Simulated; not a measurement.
# A Se vacancy in rocksalt MgSe, 63 atoms, charge 0

Aim: the barrier for an atom's jump, from a relaxed start and a climbing-image band; single points by other levels frame it (PBEsol and HSE06).

All numbers are computed with an electronic-structure code (PAW, plane waves).

### 1 Starting point

63 atoms (31 Se, 32 Mg); a = 10.899 Å, b = 10.899 Å, c = 10.899 Å, α = 90.00°, β = 90.00°, γ = 90.00°. All atoms were shaken off their sites by about 0.02 Å along each axis. Defect site 1: (0.250, 0.500, 0.500).

Steps to follow: (2) PBEsol relaxation at the single k point (¼, ¼, ¼), on 1 × NVIDIA GB200 with 8 threads of Arm Neoverse-V2; (3) HSE06 single point at the single k point (¼, ¼, ¼), on 1 × NVIDIA GB200 with 8 threads of Arm Neoverse-V2; (4) PBEsol band at the single k point (¼, ¼, ¼), on 1 × NVIDIA GB200 with 8 threads of Arm Neoverse-V2; (5) HSE06 single point at the single k point (¼, ¼, ¼), on 1 × NVIDIA GB200 with 8 threads of Arm Neoverse-V2.

### 2 Relaxing the atoms with PBEsol

Contents of in.yaml:

```yaml
crystal:
  lattice:
    - [10.899494, 0.000000, 0.000000]
    - [0.000000, 10.899494, 0.000000]
    - [0.000000, 0.000000, 10.899494]
  atoms:
    - { symbol: Se, position: [0.251032, 0.002933, 0.000039] }
    - { symbol: Se, position: [0.250050, 0.996963, 0.500167] }
    - { symbol: Se, position: [0.253300, 0.499601, 0.002334] }
    - { symbol: Se, position: [0.748990, 0.000343, 0.001023] }
    - { symbol: Se, position: [0.750711, 0.000354, 0.498344] }
    - { symbol: Se, position: [0.749910, 0.497123, 0.999479] }
    - { symbol: Se, position: [0.749399, 0.501884, 0.499926] }
    - { symbol: Se, position: [0.996690, 0.249549, 0.001514] }
    - { symbol: Se, position: [0.001390, 0.253158, 0.496782] }
    - { symbol: Se, position: [0.998757, 0.751192, 0.997954] }
    - { symbol: Se, position: [0.998578, 0.751294, 0.501101] }
    - { symbol: Se, position: [0.498770, 0.254300, 0.001058] }
    - { symbol: Se, position: [0.500264, 0.251363, 0.500141] }
    - { symbol: Se, position: [0.499353, 0.750550, 0.002742] }
    - { symbol: Se, position: [0.499147, 0.749517, 0.502459] }
    - { symbol: Se, position: [0.997959, 0.998488, 0.248408] }
    - { symbol: Se, position: [0.001897, 0.001216, 0.746868] }
    - { symbol: Se, position: [0.998290, 0.501687, 0.250428] }
    - { symbol: Se, position: [0.000291, 0.498071, 0.752022] }
    - { symbol: Se, position: [0.500509, 0.998030, 0.253107] }
    - { symbol: Se, position: [0.496475, 0.000535, 0.746829] }
    - { symbol: Se, position: [0.502422, 0.499293, 0.249131] }
    - { symbol: Se, position: [0.501450, 0.500670, 0.748904] }
    - { symbol: Se, position: [0.249148, 0.251112, 0.252469] }
    - { symbol: Se, position: [0.247641, 0.250525, 0.752022] }
    - { symbol: Se, position: [0.251317, 0.751719, 0.250291] }
    - { symbol: Se, position: [0.249533, 0.752306, 0.749676] }
    - { symbol: Se, position: [0.751867, 0.248222, 0.250345] }
    - { symbol: Se, position: [0.748401, 0.250181, 0.745525] }
    - { symbol: Se, position: [0.748001, 0.750639, 0.247067] }
    - { symbol: Se, position: [0.750773, 0.749591, 0.752621] }
    - { symbol: Mg, position: [0.999536, 0.003600, 0.002433] }
    - { symbol: Mg, position: [0.998981, 0.002148, 0.499870] }
    - { symbol: Mg, position: [0.000300, 0.503861, 0.999181] }
    - { symbol: Mg, position: [0.000323, 0.500055, 0.497418] }
    - { symbol: Mg, position: [0.500792, 0.999699, 0.001568] }
    - { symbol: Mg, position: [0.499574, 0.000575, 0.499057] }
    - { symbol: Mg, position: [0.500485, 0.498150, 0.004070] }
    - { symbol: Mg, position: [0.498299, 0.498292, 0.502674] }
    - { symbol: Mg, position: [0.251140, 0.252216, 0.997109] }
    - { symbol: Mg, position: [0.248126, 0.251628, 0.500129] }
    - { symbol: Mg, position: [0.246553, 0.748429, 0.000283] }
    - { symbol: Mg, position: [0.250688, 0.748228, 0.498890] }
    - { symbol: Mg, position: [0.749253, 0.252119, 0.999619] }
    - { symbol: Mg, position: [0.750251, 0.253442, 0.498820] }
    - { symbol: Mg, position: [0.749579, 0.749024, 0.998475] }
    - { symbol: Mg, position: [0.751055, 0.750240, 0.500679] }
    - { symbol: Mg, position: [0.250466, 0.999173, 0.247724] }
    - { symbol: Mg, position: [0.249718, 0.004348, 0.751311] }
    - { symbol: Mg, position: [0.250510, 0.499173, 0.249164] }
    - { symbol: Mg, position: [0.250947, 0.497772, 0.750838] }
    - { symbol: Mg, position: [0.750004, 0.000043, 0.249199] }
    - { symbol: Mg, position: [0.749475, 0.000995, 0.748194] }
    - { symbol: Mg, position: [0.748725, 0.498726, 0.249762] }
    - { symbol: Mg, position: [0.750895, 0.501571, 0.749098] }
    - { symbol: Mg, position: [0.002175, 0.248264, 0.249978] }
    - { symbol: Mg, position: [0.000018, 0.250076, 0.749500] }
    - { symbol: Mg, position: [0.002014, 0.750053, 0.247766] }
    - { symbol: Mg, position: [0.998976, 0.749017, 0.749456] }
    - { symbol: Mg, position: [0.498551, 0.248133, 0.248259] }
    - { symbol: Mg, position: [0.502387, 0.253288, 0.749243] }
    - { symbol: Mg, position: [0.496492, 0.750241, 0.249063] }
    - { symbol: Mg, position: [0.500244, 0.749355, 0.752282] }
  symmetry: { detect: false }
kpoints:
  mp_grid: { grid: [1, 1, 1], shift: [0.25, 0.25, 0.25] }
hamiltonian:
  xc: pbesol
scf:
  occupations: { method: fermi_dirac, width: 0.01 }
relax:
  f_tol: 0.03
  max_steps: 80
  escape_saddle: false
  adjacent_minimum: "off"
output:
  forces: true
  eigenvalues: true
  populations: true
```

Run with:

```sh
> dft run in.yaml --threads 8 --pin off --max-ram 118750MiB --runs-dir r --events-out ev --progress --plain --backend cuda --devices 0, --max-vram 170GiB
```

Only the run's report was kept, not its log:

```csv
item,value
plane waves,25341
k points,1
bands,490
electrons,816
SCF iterations of the last step,3
free energy (eV),-229413.0054
E at zero smearing (eV),-229413.0054
Fermi energy (eV),9.249
largest force (eV/Å),0.010 on atom 50
```

It took 3.6 s on 1 × NVIDIA GB200 with 8 threads of Arm Neoverse-V2, shared host; peak host memory 2 GiB.

Step by step:

```csv
accepted step,energy change (eV),largest force component (eV/Å),SCF cycles
1,0.000,0.322,6
2,-0.151,0.214,6
3,-0.231,0.009,6
4,-0.231,0.009,3
```

Largest shifts, less the median shift:

```csv
atom,shift (Å),dx,dy,dz
Mg51,0.128,-0.015,0.023,-0.124
Mg35,0.100,0.097,0.001,0.026
Mg41,0.094,0.021,0.091,-0.006
Mg50,0.086,-0.003,0.010,0.085
Mg39,0.085,-0.076,0.016,-0.034
Mg43,0.065,-0.011,-0.063,0.005
Mg49,0.061,0.004,-0.047,-0.038
Mg38,0.060,-0.028,0.019,-0.049
```

The shell about the vacant site (Å):

```csv
atom,before (Å),after (Å),own shift (Å)
Mg41,2.707,2.613,0.096
Mg51,2.734,2.613,0.125
Mg35,2.721,2.626,0.100
Mg39,2.707,2.630,0.085
Mg43,2.706,2.645,0.063
Mg50,2.734,2.645,0.090
```

At the single k point (¼, ¼, ¼) the filled levels end at 8.607 eV and the empty ones begin at 9.898 eV, a spacing of 1.29 eV.

### 3 HSE06 on the final geometry

Contents of in.yaml:

```yaml
crystal:
  lattice:
    - [10.899494, 0.000000, 0.000000]
    - [0.000000, 10.899494, 0.000000]
    - [0.000000, 0.000000, 10.899494]
  atoms:
    - { symbol: Se, position: [0.249920, 0.000229, 0.000003] }
    - { symbol: Se, position: [0.249773, 0.000609, 0.499858] }
    - { symbol: Se, position: [0.249664, 0.500252, 0.999525] }
    - { symbol: Se, position: [0.749774, 0.000419, 0.999924] }
    - { symbol: Se, position: [0.749781, 0.000290, 0.499934] }
    - { symbol: Se, position: [0.749804, 0.500402, 0.999904] }
    - { symbol: Se, position: [0.749983, 0.500363, 0.499961] }
    - { symbol: Se, position: [0.999969, 0.250555, 0.999871] }
    - { symbol: Se, position: [0.001204, 0.251641, 0.499889] }
    - { symbol: Se, position: [0.999886, 0.750424, 0.000036] }
    - { symbol: Se, position: [0.001096, 0.748990, 0.499952] }
    - { symbol: Se, position: [0.499825, 0.250307, 0.999843] }
    - { symbol: Se, position: [0.498412, 0.251605, 0.499859] }
    - { symbol: Se, position: [0.499548, 0.750056, 0.999846] }
    - { symbol: Se, position: [0.498279, 0.748746, 0.499792] }
    - { symbol: Se, position: [0.999943, 0.000358, 0.250205] }
    - { symbol: Se, position: [0.000083, 0.000412, 0.750141] }
    - { symbol: Se, position: [0.001450, 0.500330, 0.251479] }
    - { symbol: Se, position: [0.001027, 0.500400, 0.748646] }
    - { symbol: Se, position: [0.499798, 0.000412, 0.250135] }
    - { symbol: Se, position: [0.499851, 0.000375, 0.749935] }
    - { symbol: Se, position: [0.498574, 0.500443, 0.251381] }
    - { symbol: Se, position: [0.498227, 0.500399, 0.748519] }
    - { symbol: Se, position: [0.249616, 0.251809, 0.251205] }
    - { symbol: Se, position: [0.249898, 0.251634, 0.748502] }
    - { symbol: Se, position: [0.249869, 0.748906, 0.251206] }
    - { symbol: Se, position: [0.249817, 0.748829, 0.748269] }
    - { symbol: Se, position: [0.749753, 0.250574, 0.250061] }
    - { symbol: Se, position: [0.749858, 0.250503, 0.749872] }
    - { symbol: Se, position: [0.749858, 0.750344, 0.249906] }
    - { symbol: Se, position: [0.749826, 0.750422, 0.749740] }
    - { symbol: Mg, position: [0.000069, 0.000521, 0.000237] }
    - { symbol: Mg, position: [0.001529, 0.000258, 0.500236] }
    - { symbol: Mg, position: [0.001482, 0.500455, 0.999963] }
    - { symbol: Mg, position: [0.009074, 0.500371, 0.500181] }
    - { symbol: Mg, position: [0.499699, 0.000081, 0.999962] }
    - { symbol: Mg, position: [0.497955, 0.000262, 0.500007] }
    - { symbol: Mg, position: [0.497827, 0.500165, 0.999909] }
    - { symbol: Mg, position: [0.491251, 0.499977, 0.499883] }
    - { symbol: Mg, position: [0.249889, 0.252039, 0.999701] }
    - { symbol: Mg, position: [0.249901, 0.260251, 0.499958] }
    - { symbol: Mg, position: [0.249749, 0.748488, 0.999678] }
    - { symbol: Mg, position: [0.249549, 0.742654, 0.499675] }
    - { symbol: Mg, position: [0.749962, 0.250729, 0.000048] }
    - { symbol: Mg, position: [0.749808, 0.252089, 0.500021] }
    - { symbol: Mg, position: [0.749687, 0.750205, 0.999729] }
    - { symbol: Mg, position: [0.749782, 0.748541, 0.499797] }
    - { symbol: Mg, position: [0.249864, 0.000322, 0.251686] }
    - { symbol: Mg, position: [0.249954, 0.000294, 0.748132] }
    - { symbol: Mg, position: [0.250103, 0.500347, 0.257316] }
    - { symbol: Mg, position: [0.249454, 0.500146, 0.739763] }
    - { symbol: Mg, position: [0.749870, 0.000520, 0.250164] }
    - { symbol: Mg, position: [0.749860, 0.000469, 0.749689] }
    - { symbol: Mg, position: [0.749963, 0.500455, 0.251746] }
    - { symbol: Mg, position: [0.749717, 0.500475, 0.748095] }
    - { symbol: Mg, position: [0.999730, 0.250388, 0.249986] }
    - { symbol: Mg, position: [0.999927, 0.250375, 0.749846] }
    - { symbol: Mg, position: [0.999743, 0.750333, 0.249924] }
    - { symbol: Mg, position: [0.999748, 0.750544, 0.750043] }
    - { symbol: Mg, position: [0.499708, 0.250456, 0.249771] }
    - { symbol: Mg, position: [0.499988, 0.250311, 0.749872] }
    - { symbol: Mg, position: [0.499880, 0.750514, 0.249783] }
    - { symbol: Mg, position: [0.499759, 0.750273, 0.749686] }
  symmetry: { detect: false }
kpoints:
  mp_grid: { grid: [1, 1, 1], shift: [0.25, 0.25, 0.25] }
hamiltonian:
  xc: hse06
scf:
  occupations: { method: fermi_dirac, width: 0.01 }
output:
  forces: true
  eigenvalues: true
  populations: true
  eigenstates: { kpoints: [[0.25, 0.25, 0.25]], e_range: [-6.0, 6.0], localisation: true }
```

Run with:

```sh
> dft run in.yaml --threads 8 --pin off --max-ram 118750MiB --runs-dir r --events-out ev --progress --plain --backend cuda --devices 0, --max-vram 170GiB
```

Only the run's report was kept, not its log:

```csv
item,value
plane waves,25341
k points,1
bands,490
electrons,816
SCF iterations,19
outer exchange loops,2
free energy (eV),-231241.0882
E at zero smearing (eV),-231241.0882
Fermi energy (eV),9.395
largest force (eV/Å),0.020 on atom 50
```

Run time: 26 s. Hardware: 1 × NVIDIA GB200 with 8 threads of Arm Neoverse-V2, shared host; peak host memory 4.3 GiB.

Spacing of the frontier levels at the single k point (¼, ¼, ¼): 1.87 eV (8.464 to 10.334 eV).

The states next to the gap (eigenstates.tsv), from the top filled level:

```csv
level (eV),spin,filling,atoms sharing it,main element,its share,largest atom
0.00,both,2.00,15.0,Mg,0.71,Mg51 (0.10)
1.87,both,0.00,43.0,Mg,0.69,–
1.87,both,0.00,43.0,Mg,0.69,–
1.89,both,0.00,33.8,Mg,0.69,–
2.32,both,0.00,32.9,Mg,0.67,–
```

Forces by HSE06 reach 0.02 eV/Å at most on these atoms (on Mg50).

### 4 The band

in.yaml: that of step 3 with these lines changed.

```diff
@@ -73,9 +73,73 @@
 hamiltonian:
-  xc: hse06
+  xc: pbesol
 scf:
   occupations: { method: fermi_dirac, width: 0.01 }
-output:
-  forces: true
-  eigenvalues: true
-  populations: true
-  eigenstates: { kpoints: [[0.25, 0.25, 0.25]], e_range: [-6.0, 6.0], localisation: true }
+neb:
+  images: 5
+  f_tol: 0.06
+  max_iterations: 90
+  relax_end_points: true
+  final_atoms:
+    - { symbol: Se, position: [0.249920, 0.000229, 0.000003] }
+    - { symbol: Se, position: [0.249773, 0.000609, 0.499858] }
+    - { symbol: Se, position: [0.249664, 0.500252, 0.999525] }
+    - { symbol: Se, position: [0.749774, 0.000419, 0.999924] }
+    - { symbol: Se, position: [0.749781, 0.000290, 0.499934] }
+    - { symbol: Se, position: [0.749804, 0.500402, 0.999904] }
+    - { symbol: Se, position: [0.749983, 0.500363, 0.499961] }
+    - { symbol: Se, position: [0.999969, 0.250555, 0.999871] }
+    - { symbol: Se, position: [0.001204, 0.251641, 0.499889] }
+    - { symbol: Se, position: [0.999886, 0.750424, 0.000036] }
+    - { symbol: Se, position: [0.001096, 0.748990, 0.499952] }
+    - { symbol: Se, position: [0.499825, 0.250307, 0.999843] }
+    - { symbol: Se, position: [0.498412, 0.251605, 0.499859] }
+    - { symbol: Se, position: [0.499548, 0.750056, 0.999846] }
+    - { symbol: Se, position: [0.498279, 0.748746, 0.499792] }
+    - { symbol: Se, position: [0.999943, 0.000358, 0.250205] }
+    - { symbol: Se, position: [0.000083, 0.000412, 0.750141] }
+    - { symbol: Se, position: [0.001450, 0.500330, 0.251479] }
+    - { symbol: Se, position: [0.001027, 0.500400, 0.748646] }
+    - { symbol: Se, position: [0.499798, 0.000412, 0.250135] }
+    - { symbol: Se, position: [0.499851, 0.000375, 0.749935] }
+    - { symbol: Se, position: [0.498574, 0.500443, 0.251381] }
+    - { symbol: Se, position: [0.250000, 0.500000, 0.500000] }
+    - { symbol: Se, position: [0.249616, 0.251809, 0.251205] }
+    - { symbol: Se, position: [0.249898, 0.251634, 0.748502] }
+    - { symbol: Se, position: [0.249869, 0.748906, 0.251206] }
+    - { symbol: Se, position: [0.249817, 0.748829, 0.748269] }
+    - { symbol: Se, position: [0.749753, 0.250574, 0.250061] }
+    - { symbol: Se, position: [0.749858, 0.250503, 0.749872] }
+    - { symbol: Se, position: [0.749858, 0.750344, 0.249906] }
+    - { symbol: Se, position: [0.749826, 0.750422, 0.749740] }
+    - { symbol: Mg, position: [0.000069, 0.000521, 0.000237] }
+    - { symbol: Mg, position: [0.001529, 0.000258, 0.500236] }
+    - { symbol: Mg, position: [0.001482, 0.500455, 0.999963] }
+    - { symbol: Mg, position: [0.009074, 0.500371, 0.500181] }
+    - { symbol: Mg, position: [0.499699, 0.000081, 0.999962] }
+    - { symbol: Mg, position: [0.497955, 0.000262, 0.500007] }
+    - { symbol: Mg, position: [0.497827, 0.500165, 0.999909] }
+    - { symbol: Mg, position: [0.491251, 0.499977, 0.499883] }
+    - { symbol: Mg, position: [0.249889, 0.252039, 0.999701] }
+    - { symbol: Mg, position: [0.249901, 0.260251, 0.499958] }
+    - { symbol: Mg, position: [0.249749, 0.748488, 0.999678] }
+    - { symbol: Mg, position: [0.249549, 0.742654, 0.499675] }
+    - { symbol: Mg, position: [0.749962, 0.250729, 0.000048] }
+    - { symbol: Mg, position: [0.749808, 0.252089, 0.500021] }
+    - { symbol: Mg, position: [0.749687, 0.750205, 0.999729] }
+    - { symbol: Mg, position: [0.749782, 0.748541, 0.499797] }
+    - { symbol: Mg, position: [0.249864, 0.000322, 0.251686] }
+    - { symbol: Mg, position: [0.249954, 0.000294, 0.748132] }
+    - { symbol: Mg, position: [0.250103, 0.500347, 0.257316] }
+    - { symbol: Mg, position: [0.249454, 0.500146, 0.739763] }
+    - { symbol: Mg, position: [0.749870, 0.000520, 0.250164] }
+    - { symbol: Mg, position: [0.749860, 0.000469, 0.749689] }
+    - { symbol: Mg, position: [0.749963, 0.500455, 0.251746] }
+    - { symbol: Mg, position: [0.749717, 0.500475, 0.748095] }
+    - { symbol: Mg, position: [0.999730, 0.250388, 0.249986] }
+    - { symbol: Mg, position: [0.999927, 0.250375, 0.749846] }
+    - { symbol: Mg, position: [0.999743, 0.750333, 0.249924] }
+    - { symbol: Mg, position: [0.999748, 0.750544, 0.750043] }
+    - { symbol: Mg, position: [0.499708, 0.250456, 0.249771] }
+    - { symbol: Mg, position: [0.499988, 0.250311, 0.749872] }
+    - { symbol: Mg, position: [0.499880, 0.750514, 0.249783] }
+    - { symbol: Mg, position: [0.499759, 0.750273, 0.749686] }
```

Run with:

```sh
> dft run in.yaml --threads 8 --pin off --max-ram 118750MiB --runs-dir r --events-out ev --progress --plain --backend cuda --devices 0, --max-vram 170GiB
```

Only the run's report was kept, not its log:

```csv
item,value
plane waves,25341
k points,1
bands,490
electrons,816
SCF iterations of the last step,6
free energy (eV),-229410.3764
E at zero smearing (eV),-229410.3764
Fermi energy (eV),9.431
largest force (eV/Å),0.016 on atom 23
```

Run time: 36 s. Hardware: 1 × NVIDIA GB200 with 8 threads of Arm Neoverse-V2, shared host; peak host memory 2.8 GiB.

The converged band, image by image:

```csv
image,path (Å),energy (eV),Se23: x,y,z (Å)
0,0.00,0.000,5.430,5.454,8.159
1,0.79,0.306,5.168,5.368,7.890
2,1.57,1.628,4.739,5.269,7.458
3,2.36,2.629,4.274,5.156,7.001
4,3.32,1.730,3.623,5.304,6.343
5,4.28,0.299,3.030,5.448,5.753
6,5.25,0.000,2.738,5.452,5.465
```

At the highest image the nearest atoms to Se23 are Mg51 at 2.44 Å, Mg39 at 2.44 Å, Mg61 at 2.82 Å, Mg63 at 2.92 Å, Mg41 at 2.99 Å.

The barrier read from these images is 2.63 eV, at the single k point (¼, ¼, ¼) in a cell of 63 atoms.

(Part 1 of 2 ends here.)
